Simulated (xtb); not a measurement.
# GFN2-xTB run of Ge2H4F (SMILES [F][GeH][GeH3])

Aim: an optimisation with harmonic vibrations of Ge2H4F. 

The results are computed with xtb 6.7.1 later snapshot.

3 further runs of the same task are left out: 3 set aside as unsound or not needed.

## (1) The system as given

Ge2H4F has 7 atoms, charge 0, and is taken as a doublet. SMILES: `[F][GeH][GeH3]`. All atoms were displaced at random from a relaxed shape. The run starts from this shape.

Bond lengths: F1–Ge2 1.906 Å, Ge2–Ge3 2.530 Å, Ge2–H4 1.507 Å, Ge3–H5 1.601 Å, Ge3–H6 1.434 Å, Ge3–H7 1.527 Å. Angles: F1–Ge2–Ge3 96.6°, F1–Ge2–H4 91.4°, Ge3–Ge2–H4 106.8°, Ge2–Ge3–H5 114.9°, Ge2–Ge3–H6 117.7°, Ge2–Ge3–H7 109.0°, H5–Ge3–H6 104.0°, H5–Ge3–H7 100.8°, H6–Ge3–H7 109.1°.

## (2) An optimisation with harmonic vibrations at GFN2-xTB

File geom.xyz:

```xyz
7

F     -1.95788000    -1.40721000     0.70700000
Ge    -0.42976000    -1.56351000    -0.42091000
Ge     0.35895000     0.82816000    -0.17505000
H      0.30076000    -2.37328000     0.61916000
H     -0.38033000     1.88252000    -1.12697000
H      0.28227000     1.42457000     1.12686000
H      1.79292000     0.93416000    -0.68827000
```

Started as:

```sh
$ xtb geom.xyz --ohess vtight --gfn 2 -c 0 --uhf 1 > run.log 2> xtb.err
```

Standard output:

```text
* xtb version 6.7.1
[...]
          :  # basis functions                  28          :
[...]
          :  # electrons                        19          :
[...]
          :  Hamiltonian                  GFN2-xTB          :
[...]
          :  net charge                          0          :
          :  unpaired electrons                  1          :
[...]
   *** convergence criteria satisfied after 12 iterations ***
[...]
   *** GEOMETRY OPTIMIZATION CONVERGED AFTER 12 ITERATIONS ***
[...]
   *** convergence criteria satisfied after 3 iterations ***
[...]
         ::                     SUMMARY                     ::
         :::::::::::::::::::::::::::::::::::::::::::::::::::::
         :: total energy             -10.648722653223 Eh    ::
         :: gradient norm              0.000040748419 Eh/a0 ::
         :: HOMO-LUMO gap              4.312830826920 eV    ::
         ::.................................................::
         :: SCC energy               -10.670245991705 Eh    ::
         :: -> isotropic ES            0.000324957619 Eh    ::
         :: -> anisotropic ES          0.001135027743 Eh    ::
         :: -> anisotropic XC          0.000988469080 Eh    ::
         :: -> dispersion             -0.003490575138 Eh    ::
         :: repulsion energy           0.021523338482 Eh    ::
         :: add. restraining           0.000000000000 Eh    ::
         :: total charge              -0.000000000000 e     ::
         :::::::::::::::::::::::::::::::::::::::::::::::::::::
[...]
        10        1.0000           -0.3621119              -9.8536 (HOMO)
        11                         -0.2036183              -5.5407 (LUMO)
[...]
     #   Z          covCN         q      C6AA      α(0)
     1   9          0.711    -0.307    12.418     4.161
     2  32          2.482     0.312   217.894    29.078
     3  32          3.694     0.107   169.742    23.394
     4   1          0.880    -0.078     4.876     3.457
     5   1          0.934    -0.016     3.341     2.858
     6   1          0.934     0.006     2.951     2.686
     7   1          0.934    -0.024     3.516     2.932
[...]
     #   Z sym  total        # sym  WBO       # sym  WBO       # sym  WBO
 ---------------------------------------------------------------------------
     1   9      1.197 --     2      1.122
     2  32      2.716 --     1      1.122     4      0.805     3      0.610
     3  32      3.283 --     7      0.842     5      0.838     6      0.830
                             2      0.610     4      0.126
     4   1      0.987 --     2      0.805     3      0.126
     5   1      0.999 --     3      0.838
     6   1      0.998 --     3      0.830
     7   1      0.998 --     3      0.842
 ---------------------------------------------------------------------------
[...]
molecular dipole:
                 x           y           z       tot (Debye)
 q only:        0.779       0.375      -0.704
   full:        0.777       0.233      -0.798       2.892
molecular quadrupole (traceless):
[...]
 projected vibrational frequencies (cm⁻¹)
eigval :       -0.00    -0.00    -0.00     0.00     0.00     0.00
eigval :       29.64    90.37   169.39   219.31   254.83   427.39
eigval :      442.53   583.40   740.39   828.93   842.08  1320.46
Molecule has no symmetry elements
It seems to be the C1 point group
eigval :     1783.89  1917.27  1924.23
 reduced masses (amu)
    1:      6.80    2:     23.61    3:     10.39    4:     21.95    5:     14.80    6:     12.10
[...]
         ::                  THERMODYNAMIC                  ::
         :::::::::::::::::::::::::::::::::::::::::::::::::::::
         :: total free energy         -10.654779138305 Eh   ::
         ::.................................................::
         :: total energy              -10.648722653223 Eh   ::
         :: zero point energy           0.026367742687 Eh   ::
         :: G(RRHO) w/o ZPVE           -0.032424227769 Eh   ::
         :: G(RRHO) contrib.           -0.006056485082 Eh   ::
         :::::::::::::::::::::::::::::::::::::::::::::::::::::
[...]
          | TOTAL ENERGY              -10.648722653223 Eh   |
          | TOTAL ENTHALPY            -10.614353930976 Eh   |
          | TOTAL FREE ENERGY         -10.654779138305 Eh   |
          | GRADIENT NORM               0.000040748255 Eh/α |
[...]
```

Standard error:

```text
normal termination of xtb
```

It also wrote vibspectrum:

```text
$vibrational spectrum
#  mode     symmetry     wave number   IR intensity    selection rules
#                         cm**(-1)      (km*mol⁻¹)        IR
     1                      -0.00         0.00000          -
     2                      -0.00         0.00000          -
     3                      -0.00         0.00000          -
     4                       0.00         0.00000          -
     5                       0.00         0.00000          -
     6                       0.00         0.00000          -
     7        a             29.64         0.94534         YES
     8        a             90.37         4.71910         YES
     9        a            169.39         4.04765         YES
    10        a            219.31        12.17427         YES
    11        a            254.83        10.60348         YES
    12        a            427.39       139.41230         YES
    13        a            442.53        17.06450         YES
    14        a            583.40        65.91998         YES
    15        a            740.39       856.13739         YES
    16        a            828.93       144.87066         YES
    17        a            842.08       166.23972         YES
    18        a           1320.46       839.17557         YES
    19        a           1783.89        64.20569         YES
    20        a           1917.27       545.74093         YES
    21        a           1924.23       580.62922         YES
$end
```

Run time: 0.16 s. Hardware: 1 thread of Arm Neoverse V1, shared host.

## (3) Results

At GFN2-xTB:

| quantity | value |
| --- | --- |
| total energy at the end | -10.64872 Eh |
| dipole moment | 2.89 D |
| HOMO energy (partly filled) | -9.85 eV |
| LUMO energy | -5.54 eV |
| dispersion energy | -9.16 kJ/mol |
| mean polarisability (D4 model) | 68.6 bohr³ |
| lowest harmonic wavenumber | 30 cm⁻¹ |
| highest harmonic wavenumber | 1924 cm⁻¹ |
| zero-point energy | 69.2 kJ/mol |

What this shows: At the final geometry: Bond lengths: F1–Ge2 1.812 Å, Ge2–Ge3 2.541 Å, Ge2–H4 1.626 Å, Ge3–H5 1.515 Å, Ge3–H6 1.515 Å, Ge3–H7 1.517 Å. Angles: F1–Ge2–Ge3 99.5°, F1–Ge2–H4 92.9°, Ge3–Ge2–H4 103.9°, Ge2–Ge3–H5 113.3°, Ge2–Ge3–H6 118.8°, Ge2–Ge3–H7 109.9°, H5–Ge3–H6 104.7°, H5–Ge3–H7 103.8°, H6–Ge3–H7 105.0°. All 15 modes are real, though the softest (30 cm⁻¹) is within numerical noise.
